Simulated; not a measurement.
# CH7BGeO, SMILES [BH2][GeH]([CH3])[OH]: energies of removing a hydrogen

With the program through its Python package.

Notebook, run cell by cell (the value of a cell's last expression is shown):

In [1]:
```python
import dft as az
from ase import Atoms
```

In [2]:
```python
def energy_of(molecule, charge=0, unpaired=0):
    calc = molecule.calculation().basis(gaussian='def2-SVP').correlation('mp2')
    if charge:
        calc = calc.charge(charge)
    if unpaired:
        calc = calc.spin('collinear', total=unpaired)
    return calc.run(threads=1, backend='cpu').report['free_energy_ev']
```

In [3]:
```python
def without(molecule, index):
    rest = az.Crystal.molecule()
    for i, site in enumerate(molecule.cartesian_sites):
        if i != index:
            rest = rest.atom(site.symbol, site.position_ang)
    return rest
```

In [4]:
```python
atoms = Atoms(['B', 'Ge', 'C', 'O', 'H', 'H', 'H', 'H', 'H', 'H', 'H'], positions=[
    (-1.1896, 1.2712, -0.7393),
    (0.1132, -0.1673, -0.5475),
    (0.7739, -0.1591, 1.2575),
    (-0.5903, -1.7266, -0.8894),
    (-1.7761, 1.4755, -1.8058),
    (-1.4915, 2.0302, 0.1657),
    (1.3101, 0.063, -1.5382),
    (0.0101, -0.3048, 1.9769),
    (1.2931, 0.8329, 1.5235),
    (1.5545, -0.9728, 1.4083),
    (0.0579, -2.3992, -0.791),
])
system = az.Crystal.molecule_from_ase(atoms)
```

In [5]:
```python
whole = energy_of(system, 0)
hydrogen = energy_of(az.Crystal.molecule().atom('H', (0, 0, 0)), 0, 1)
print(f'E(molecule) = {whole:.5f} eV, E(H) = {hydrogen:.5f} eV')
for index in [5, 6, 9]:
    radical = energy_of(without(system, index), 0, 1)
    print(f'H{index}: homolysis {(radical + hydrogen - whole):.3f} eV')
    anion = energy_of(without(system, index), -1)
    print(f'H{index}: loss of a proton {(anion - whole):.3f} eV')
```
```text
E(molecule) = -60330.59101 eV, E(H) = -13.58606 eV
H5: homolysis 4.429 eV
H5: loss of a proton 18.255 eV
H6: homolysis 3.450 eV
H6: loss of a proton 16.333 eV
H9: homolysis 4.761 eV
H9: loss of a proton 18.341 eV
```

Caveats:
- Total energies depend on the basis set; only differences at equal settings carry meaning.
- The geometry is a force-field or estimated start, not a minimum of this method, and the basis set is short of its limit. All parts are taken at fixed geometry, without zero-point energy.
- Anions want diffuse functions, which this basis lacks.
- It ran for 18 s on 1 thread of Arm Neoverse V2 (shared host), peak memory 0.35 GiB.
